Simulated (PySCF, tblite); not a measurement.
# C6H12FGeN: geometry, infrared bands and NMR shifts

What infrared bands and NMR shifts should C6H12FGeN (`CN[C@H]1CC(CF)=[CH][GeH2]1`) show?

Computed with tblite 0.8.0 and PySCF 2.14.0, with density-fitted response routines of our own, on a single molecule in the gas phase. Atoms count from 0, in the outputs and in this text.

## Step 1: Starting geometry

21 atoms, charge 0, multiplicity 1; geometry from: force field or distance geometry start.

Bonds of the start (Å): C0–N1 1.45, N1–C2 1.43, C2–C3 1.49, C3–C4 1.44, C4–C5 1.53, C5–F6 1.38, C4–C7 1.31, C7–Ge8 1.96, Ge8–C2 1.98, C0–H9 1.10, C0–H10 1.09, C0–H11 1.11, N1–H12 1.02, C2–H13 1.12, C3–H14 1.13, C3–H15 1.14, C5–H16 1.11, C5–H17 1.08, C7–H18 1.07, Ge8–H19 1.52, Ge8–H20 1.52.

## Step 2: Geometry optimisation with GFN2-xTB

Job settings and geometry (Å):

```
{"job": {"kind": "relax", "xc": "GFN2-xTB", "basis": "xTB"}, "charge": 0, "multiplicity": 1}
C      2.466700     0.338100    -0.963400
N      1.569400    -0.797400    -0.841400
C      0.922900    -0.718200     0.427400
C      0.075000     0.484300     0.670400
C     -1.297700     0.401200     0.251600
C     -2.129500     1.635800    -0.102000
F     -2.222700     2.475600     0.991000
C     -1.831500    -0.795500     0.150700
Ge    -0.471700    -2.107200     0.662200
H      3.426300     0.065700    -1.415300
H      2.621900     0.773800     0.025200
H      1.931600     1.080700    -1.591300
H      0.928800    -0.859400    -1.634200
H      1.607100    -0.828500     1.302800
H      0.552300     1.334600     0.097800
H      0.194000     0.817500     1.754900
H     -1.538100     2.196100    -0.862500
H     -3.089900     1.348000    -0.515100
H     -2.823800    -1.076600    -0.144400
H     -0.291200    -3.200400    -0.376000
H     -0.609000    -2.551100     2.111300
```

The run is started by

```bash
$ OMP_NUM_THREADS=1 python probes_run.py task.json out
```

One launch serves the whole session: the jobs run in the order shown.

The program printed:

```text
step      E/eV     max force
  0    -774.58601    4.319
  1    -774.95733    0.739
  2    -775.03796    0.629
  3    -775.12685    0.586
  4    -775.15347    0.463
  5    -775.17665    0.313
  6    -775.20116    0.384
  7    -775.22585    0.424
  8    -775.24307    0.265
  9    -775.25413    0.238
 10    -775.26381    0.218
 11    -775.27276    0.266
 12    -775.28091    0.230
 13    -775.28781    0.140
 14    -775.29268    0.134
 15    -775.29643    0.138
 16    -775.30035    0.151
 17    -775.30475    0.156
 18    -775.30904    0.138
 19    -775.31247    0.124
 20    -775.31539    0.132
 21    -775.31858    0.145
 22    -775.32258    0.185
 23    -775.32734    0.182
 24    -775.33186    0.142
 25    -775.33520    0.152
 26    -775.33764    0.153
 27    -775.34028    0.132
 28    -775.34355    0.133
 29    -775.34696    0.156
 30    -775.35007    0.138
 31    -775.35304    0.152
 32    -775.35590    0.139
 33    -775.35848    0.122
 34    -775.36067    0.126
 35    -775.36244    0.084
 36    -775.36389    0.090
 37    -775.36505    0.092
 38    -775.36627    0.116
 39    -775.36763    0.098
 40    -775.37048    0.099
 41    -775.37167    0.082
 42    -775.37334    0.072
 43    -775.37429    0.067
 44    -775.37552    0.080
 45    -775.37687    0.084
 46    -775.37836    0.100
 47    -775.37979    0.118
 48    -775.38116    0.118
 49    -775.38321    0.104
 50    -775.38605    0.090
 51    -775.38790    0.073
 52    -775.38873    0.074
 53    -775.38958    0.070
 54    -775.39051    0.074
 55    -775.39125    0.074
 56    -775.39201    0.069
 57    -775.39267    0.070
 58    -775.39384    0.069
 59    -775.39498    0.090
 60    -775.39641    0.099
 61    -775.39774    0.099
 62    -775.39908    0.092
 63    -775.40013    0.063
 64    -775.40019    0.133
 65    -775.40130    0.056
 66    -775.40167    0.054
 67    -775.40262    0.043
 68    -775.40293    0.039
 69    -775.40322    0.031
 70    -775.40332    0.027
 71    -775.40345    0.024
 72    -775.40360    0.032
 73    -775.40378    0.031
 74    -775.40396    0.025
 75    -775.40412    0.027
 76    -775.40425    0.025
 77    -775.40437    0.022
 78    -775.40446    0.017
 79    -775.40455    0.018
 80    -775.40464    0.020
 81    -775.40472    0.019
 82    -775.40479    0.017
 83    -775.40486    0.018
 84    -775.40494    0.021
 85    -775.40501    0.020
 86    -775.40509    0.023
 87    -775.40517    0.017
 88    -775.40526    0.019
 89    -775.40534    0.018
 90    -775.40540    0.014
 91    -775.40544    0.012
 92    -775.40546    0.010
```

Relaxation path: (not every step is listed)

```tsv
step	energy from step 0 (eV)	largest force (eV/Å)
0	0.0000	4.3192
1	-0.3713	0.7387
2	-0.4520	0.6291
3	-0.5408	0.5863
4	-0.5675	0.4625
5	-0.5906	0.3129
6	-0.6151	0.3837
7	-0.6398	0.4243
8	-0.6571	0.2646
15	-0.7104	0.1377
22	-0.7366	0.1851
29	-0.7609	0.1564
36	-0.7779	0.0905
43	-0.7883	0.0668
50	-0.8000	0.0898
57	-0.8067	0.0699
64	-0.8142	0.1327
71	-0.8174	0.0241
78	-0.8184	0.0168
85	-0.8190	0.0200
87	-0.8192	0.0172
88	-0.8193	0.0188
89	-0.8193	0.0178
90	-0.8194	0.0142
91	-0.8194	0.0116
92	-0.8194	0.0097
```

Distances of close pairs at the start and the end, largest changes first:

```tsv
bond	before (Å)	after (Å)	change (Å)
C3–C4	1.438	1.506	+0.069
C2–C3	1.491	1.539	+0.047
C3–H15	1.141	1.093	-0.047
C3–H14	1.131	1.093	-0.037
C4–C5	1.530	1.501	-0.030
C2–H13	1.117	1.091	-0.026
N1–C2	1.426	1.452	+0.026
Ge8–H19	1.518	1.499	-0.019
```

The end geometry stands in the next job.

## Step 3: Harmonic vibrations with GFN2-xTB

Job settings and geometry (Å):

```
{"job": {"kind": "ir", "xc": "GFN2-xTB", "basis": "xTB"}, "charge": 0, "multiplicity": 1}
C      2.648297     0.197920    -0.968263
N      1.529492    -0.697390    -0.749669
C      0.886231    -0.578287     0.546406
C     -0.002094     0.668227     0.703789
C     -1.400230     0.386140     0.219205
C     -2.237866     1.574410    -0.152130
F     -2.173367     2.552241     0.816142
C     -1.824395    -0.873001     0.142309
Ge    -0.402168    -2.101585     0.647666
H      3.063881     0.002485    -1.955868
H      3.413228    -0.015824    -0.221171
H      2.394220     1.265616    -0.903961
H      0.830972    -0.553906    -1.475031
H      1.673820    -0.582887     1.300994
H      0.417828     1.525093     0.169793
H     -0.055855     0.948880     1.759234
H     -1.870099     2.038048    -1.077942
H     -3.292943     1.307075    -0.266637
H     -2.826913    -1.111309    -0.175012
H     -0.131368    -3.189590    -0.347685
H     -0.649591    -2.745413     1.987358
```

The program printed:

```text
mode    cm-1     km/mol
  1      39.8      5.47
  2      59.7      0.56
  3     109.5      4.09
  4     127.2      2.44
  5     155.9      0.91
  6     212.8      1.63
  7     226.0      2.86
  8     281.9      8.06
  9     321.4      7.31
 10     327.0      4.90
 11     387.1      4.16
 12     442.9     53.45
 13     488.4      3.03
 14     551.1     11.65
 15     575.5    137.04
 16     607.7      1.43
 17     699.2     28.21
 18     710.7     72.62
 19     781.4     35.54
 20     811.6     54.51
 21     835.1    204.96
 22     859.0     47.79
 23     896.3      5.84
 24     947.6      3.80
 25    1009.5     12.36
 26    1015.2      2.70
 27    1021.6     54.86
 28    1090.7     14.99
 29    1097.5     33.39
 30    1119.9      9.12
 31    1132.0     12.38
 32    1159.9      3.07
 33    1191.5     16.43
 34    1205.4      2.06
 35    1237.3      4.12
 36    1282.5      3.12
 37    1306.8     15.30
 38    1315.8      4.56
 39    1405.4     21.90
 40    1419.7     11.36
 41    1435.1      0.80
 42    1460.9      6.89
 43    1492.0      6.96
 44    1497.0      2.37
 45    1658.6     34.15
 46    1935.9    315.85
 47    2021.5    458.98
 48    2869.1     77.40
 49    2898.6     27.67
 50    2941.2     21.46
 51    2954.3     27.89
 52    2958.6     37.52
 53    2966.8     51.56
 54    3004.1     35.81
 55    3015.7     40.28
 56    3075.0     40.69
 57    3331.4     14.29
```

Which atoms move in the most intense modes:

```tsv
cm⁻¹	km/mol	atoms
576	137.0	H20 56 %, H19 32 %
711	72.6	C7 55 %, H18 16 %
812	54.5	H12 25 %, H19 23 %, H20 22 %
835	205.0	H20 22 %, H19 21 %, H12 16 %
1022	54.9	C5 40 %, F6 26 %
1936	315.9	H20 83 %, H19 16 %
2022	459.0	H19 83 %, H20 16 %
2869	77.4	H11 92 %
```

## Step 4: Shielding tensors: PBE0/pcSseg-1

Settings changed since step 3:

```diff
@@ -1,2 +1,2 @@
-{"job": {"kind": "ir", "xc": "GFN2-xTB", "basis": "xTB"}, "charge": 0, "multiplicity": 1}
+{"job": {"kind": "nmr", "xc": "PBE0", "basis": "pcSseg-1"}, "charge": 0, "multiplicity": 1}
 C      2.648297     0.197920    -0.968263
```

With the program's defaults for keys left out, this is: GIAO PBE0/pcSseg-1 NMR shielding, non-relativistic, gas phase.

The program printed:

```text
coarse grid: 78584 points
cycle   1  E = -2466.3390850101  dE =  4.370e-01  |g| = 1.006e+00  |ddm| = 4.244e+00
cycle   2  E = -2466.2855461522  dE =  5.354e-02  |g| = 1.115e+00  |ddm| = 1.341e+00
cycle   3  E = -2466.4413517183  dE = -1.558e-01  |g| = 1.333e-01  |ddm| = 8.529e-01
cycle   4  E = -2466.4440134084  dE = -2.662e-03  |g| = 5.986e-02  |ddm| = 1.269e-01
cycle   5  E = -2466.4446153088  dE = -6.019e-04  |g| = 1.296e-02  |ddm| = 5.526e-02
cycle   6  E = -2466.4446519378  dE = -3.663e-05  |g| = 5.157e-03  |ddm| = 1.705e-02
cycle   7  E = -2466.4446579712  dE = -6.033e-06  |g| = 8.443e-04  |ddm| = 5.161e-03
final grid: 167352 points
cycle   8  E = -2466.4446360972  dE =  4.699e-09  |g| = 1.085e-03  |ddm| = 3.574e-03
cycle   9  E = -2466.4446356823  dE =  4.148e-07  |g| = 1.695e-03  |ddm| = 2.693e-03
cycle  10  E = -2466.4446363806  dE = -6.982e-07  |g| = 1.863e-04  |ddm| = 1.656e-03
cycle  11  E = -2466.4446363892  dE = -8.603e-09  |g| = 3.970e-05  |ddm| = 2.257e-04
cycle  12  E = -2466.4446363895  dE = -2.919e-10  |g| = 5.766e-06  |ddm| = 3.648e-05
converged SCF energy = -2466.4446363895

GIAO shielding tensors (ppm)
atom      isotropic    diamagn.    paramagn.     s11        s22        s33       span
  0 C      148.812     244.692     -95.880    126.127    134.292    186.018     59.892
  1 N      218.131     321.530    -103.399    190.551    205.246    258.596     68.045
  2 C      130.645     248.979    -118.334    107.488    129.188    155.258     47.769
  3 C      147.405     248.882    -101.477    137.880    140.676    163.658     25.778
  4 C       20.484     263.495    -243.011    -97.342     27.358    131.437    228.779
  5 C       97.015     237.477    -140.462     67.416     85.452    138.175     70.759
  6 F      415.479     472.111     -56.632    387.924    397.056    461.457     73.534
  7 C       56.432     256.093    -199.661    -45.357     55.114    159.538    204.895
  8 Ge    1423.719    2755.141   -1331.422   1276.895   1433.968   1560.294    283.400
  9 H       29.030      28.008       1.022     24.354     26.285     36.451     12.097
 10 H       29.536      28.898       0.638     25.165     27.346     36.097     10.932
 11 H       28.842      30.166      -1.324     23.153     28.171     35.201     12.048
 12 H       31.795      35.667      -3.872     22.709     35.203     37.472     14.763
 13 H       28.706      33.170      -4.464     25.965     27.367     32.787      6.822
 14 H       28.742      32.922      -4.180     22.778     30.415     33.034     10.255
 15 H       29.203      31.621      -2.418     24.144     27.768     35.697     11.554
 16 H       26.525      27.899      -1.375     23.270     27.087     29.218      5.948
 17 H       26.349      27.742      -1.393     21.865     27.811     29.371      7.505
 18 H       25.368      33.011      -7.643     23.354     25.949     26.799      3.445
 19 H       27.397      29.516      -2.119     21.171     22.068     38.953     17.782
 20 H       26.836      29.198      -2.362     20.744     20.980     38.783     18.039
```

Wall time 61 s (1 thread of Arm Neoverse V2, shared host); peak memory 1 GiB.

Shifts follow as δ = σ(reference) − σ, with reference shieldings (ppm) from runs at the same level and on the same kind of geometry: 1H TMS 31.72, 13C TMS 186.9, 19F CFCl3 170.9, 15N NH3 267.7, 73Ge GeMe4 1331. The references are single molecules in the gas phase, so shifts against H2O, NH3, PH3, H3PO4 or CFCl3 are not on the usual liquid scales and can be off by tens of ppm. Atoms listed in one row are averaged.

```tsv
atoms	environment	σ (ppm)	δ (ppm)
C4	fully substituted alkene carbon	20.5	166.4
C7	alkene CH	56.4	130.5
C5	allylic sp3 CH2 bonded to F	97.0	89.9
C2	sp3 CH bonded to Ge and N	130.6	56.3
C3	allylic sp3 CH2	147.4	39.5
C0	methyl carbon bonded to N	148.8	38.1
H18	hydrogen on an alkene CH	25.37	6.35
H17	hydrogen on an allylic sp3 CH2 bonded to F	26.35	5.37
H16	hydrogen on an allylic sp3 CH2 bonded to F	26.52	5.19
H20	hydrogen on a germanium bonded to 2 C, in a 5-membered ring	26.84	4.88
H19	hydrogen on a germanium bonded to 2 C, in a 5-membered ring	27.40	4.32
H13	hydrogen on an sp3 CH bonded to Ge and N	28.71	3.01
H14	hydrogen on an allylic sp3 CH2	28.74	2.97
H9, H10, H11	hydrogen on a methyl carbon bonded to N	29.14	2.58
H15	hydrogen on an allylic sp3 CH2	29.20	2.51
H12	hydrogen on an amine nitrogen	31.79	-0.08
N1	amine nitrogen	218.1	49.6
F6	fluorine on an sp3 carbon	415.5	-244.5
Ge8	germanium bonded to 2 C, 2 H, in a 5-membered ring	1424	-93
```

Charges from the same density, by scheme (e):

```tsv
atoms	Mulliken	IAO	Hirshfeld	ESP fit
C0	-0.10	-0.30	-0.07	-0.07
N1	-0.47	-0.41	-0.17	-0.60
C2	-0.34	-0.22	-0.05	-0.18
C3	-0.06	-0.29	-0.09	-0.34
C4	-0.39	0.01	0.00	0.28
C5	0.31	0.04	0.02	-0.11
F6	-0.34	-0.33	-0.12	-0.21
C7	-0.31	-0.42	-0.15	-0.50
Ge8	0.58	0.61	0.32	0.46
```

Mayer bond orders: C0–N1 0.99, N1–C2 0.95, C2–C3 0.98, C3–C4 0.99, C4–C5 1.05, C5–F6 0.89, C4–C7 1.80, C7–Ge8 0.88, Ge8–C2 0.88.

Ring of atoms C2, C3, C4, C7, Ge8: NICS(0) -2.5, NICS(1) -3.2, NICS(1)zz -1.9 ppm (means of both faces).

## Step 5: Summary of results

| quantity | value |
| --- | --- |
| strongest single infrared mode (GFN2-xTB) | 2022 cm⁻¹, 459 km/mol |
| zero-point energy (GFN2-xTB) | 102.9 kcal/mol |
| 13C shifts against TMS (PBE0/pcSseg-1) | 166.4, 130.5, 89.9, 56.3, 39.5, 38.1 ppm |
| 1H shifts against TMS (PBE0/pcSseg-1, means over atoms taken as alike) | 6.35, 5.37, 5.19, 4.88, 4.32, 3.01, 2.97, 2.58, 2.51, -0.08 ppm |
| 15N shifts against NH3 (PBE0/pcSseg-1) | 49.6 ppm |
| 19F shifts against CFCl3 (PBE0/pcSseg-1) | -244.5 ppm |
| 73Ge shifts against GeMe4 (PBE0/pcSseg-1) | -93 ppm |

What this shows: Relaxing lowered the energy by 0.819 eV in 92 steps; the close pair that moved most is C3–C4, from 1.438 to 1.506 Å. No mode is imaginary among the 57: a minimum at this level. The strongest single mode, at 2022 cm⁻¹, moves mainly H19. GFN2-xTB is a fitted tight-binding method: band positions and strengths are rough. Its intensities can rank the bands wrongly. The most deshielded hydrogen is H18 (hydrogen on an alkene CH), at 6.35 ppm: a vinylic proton, deshielded by the sp2 carbon and the C=C anisotropy. At PBE0/pcSseg-1: Shielding is most anisotropic at Ge8 (span 283 ppm, paramagnetic term -1331 ppm). Spin-orbit coupling is left out, which matters for shieldings and couplings at and beside the heavy atoms.
